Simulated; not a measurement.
# Cu5As2: a trial structure relaxed

Where does Cu5As2 go from the start given, structure reported for this formula (Ibam, No. 72)?

Program: an electronic-structure code. Level of theory: DFT PBE, scalar-relativistic, plane waves, PAW. These are calculated values, not measurements.

### 1 The starting structure

The structure is orthorhombic, space group Ibam (No. 72). Conventional cell: a = 5.977 Å, b = 11.577 Å, c = 5.491 Å, α = 90.00°, β = 90.00°, γ = 90.00°. Cu (site symmetry m) has 4 As at 2.43 to 2.80 Å and 7 Cu at 2.62 to 2.95 Å as nearest neighbours. Cu (site symmetry 2) has 4 As at 2.49 to 2.60 Å and 5 Cu at 2.62 to 2.75 Å as nearest neighbours. Cu (site symmetry 222) is surrounded by 4 As at 2.49 Å and 8 Cu at 2.65 to 2.75 Å. As (site symmetry m) has 10 Cu at 2.43 to 2.80 Å as nearest neighbours.

Structure file:

```xyz
14
Lattice="-2.9885 5.7885 2.7455 2.9885 -5.7885 2.7455 2.9885 5.7885 -2.7455" Properties=species:S:1:pos:R:3 pbc="T T T"
Cu    2.0023    4.7350    0.0000
Cu    0.9862    1.0535    2.7455
Cu    4.9908    1.0535    0.0000
Cu   -2.0023    4.7350    2.7455
Cu    0.0000    3.0563    1.3727
Cu    0.0000    8.5207    1.3727
Cu    2.9885    2.7322    1.3727
Cu    2.9885   -2.7322    1.3727
Cu    2.9885    0.0000    1.3727
Cu    0.0000    5.7885    1.3727
As    1.4225    1.3661    0.0000
As    1.5660    4.4224    2.7455
As    1.4225   -1.3661    2.7455
As    1.5660    7.1546    0.0000
```

(A quick probe on a coarse mesh, which set the mesh and smearing, is not shown.)

### 3 Full relaxation

The input, input.yaml:

```yaml
crystal:
  lattice:
    - [-2.9885, 5.7885, 2.7455]
    - [2.9885, -5.7885, 2.7455]
    - [2.9885, 5.7885, -2.7455]
  atoms:
    - { symbol: Cu, position: [0.409, 0.335, 0.744] }
    - { symbol: Cu, position: [0.591, 0.665, 0.256] }
    - { symbol: Cu, position: [0.091, 0.835, 0.926] }
    - { symbol: Cu, position: [0.909, 0.165, 0.074] }
    - { symbol: Cu, position: [0.514, 0.25, 0.264] }
    - { symbol: Cu, position: [0.986, 0.25, 0.736] }
    - { symbol: Cu, position: [0.486, 0.75, 0.736] }
    - { symbol: Cu, position: [0.014, 0.75, 0.264] }
    - { symbol: Cu, position: [0.25, 0.75, 0.5] }
    - { symbol: Cu, position: [0.75, 0.25, 0.5] }
    - { symbol: As, position: [0.118, 0.238, 0.356] }
    - { symbol: As, position: [0.882, 0.762, 0.644] }
    - { symbol: As, position: [0.382, 0.738, 0.12] }
    - { symbol: As, position: [0.618, 0.262, 0.88] }
basis:
  ecutwfc: 420
kpoints:
  mp_grid: { grid: [10, 10, 10] }
hamiltonian:
  xc: pbe
scf:
  occupations: { method: gaussian, width: 0.1 }
output:
  forces: true
  stress: true
  eigenvalues: true
relax:
  adjacent_minimum: "off"
  f_tol: 0.01
  max_steps: 80
  cell: { stress_tol: 0.05 }
```

Command:

```console
dft run input.yaml --threads 4 --pin off --max-ram 10240MiB --backend cpu --events-out ev --progress --plain --runs-dir out
```

**Question.** What will these runs give?

The runs gave:

Formation energies count from the elements, computed with the same settings in runs not shown here.

```
                          quantity                                                                       value
               cell (conventional)  a = 6.003 Å, b = 11.594 Å, c = 5.594 Å, α = 90.00°, β = 90.00°, γ = 90.00°
                       space group                                                               Ibam (No. 72)
                            volume                                                               13.90 Å³/atom
                   gap on the mesh                                                                none (metal)
formation energy from the elements                                                              +0.052 eV/atom
```

What this shows: The space group stayed Ibam, and from the first guess the volume went from 13.57 to 13.90 Å³/atom. The formation energy of +0.05 eV/atom is positive, so the elements lie lower than this structure; another structure of the compound can lie lower.

Wall-clock times with 14 atoms in the input: PBE single point, 16 s; PBE cell relaxation, 13 min. They ran on 4 threads of Intel Xeon Platinum 8259CL (Skylake/Cascade Lake). This isn't a like-for-like benchmark. The hosts were shared with other jobs. The program was a development build.
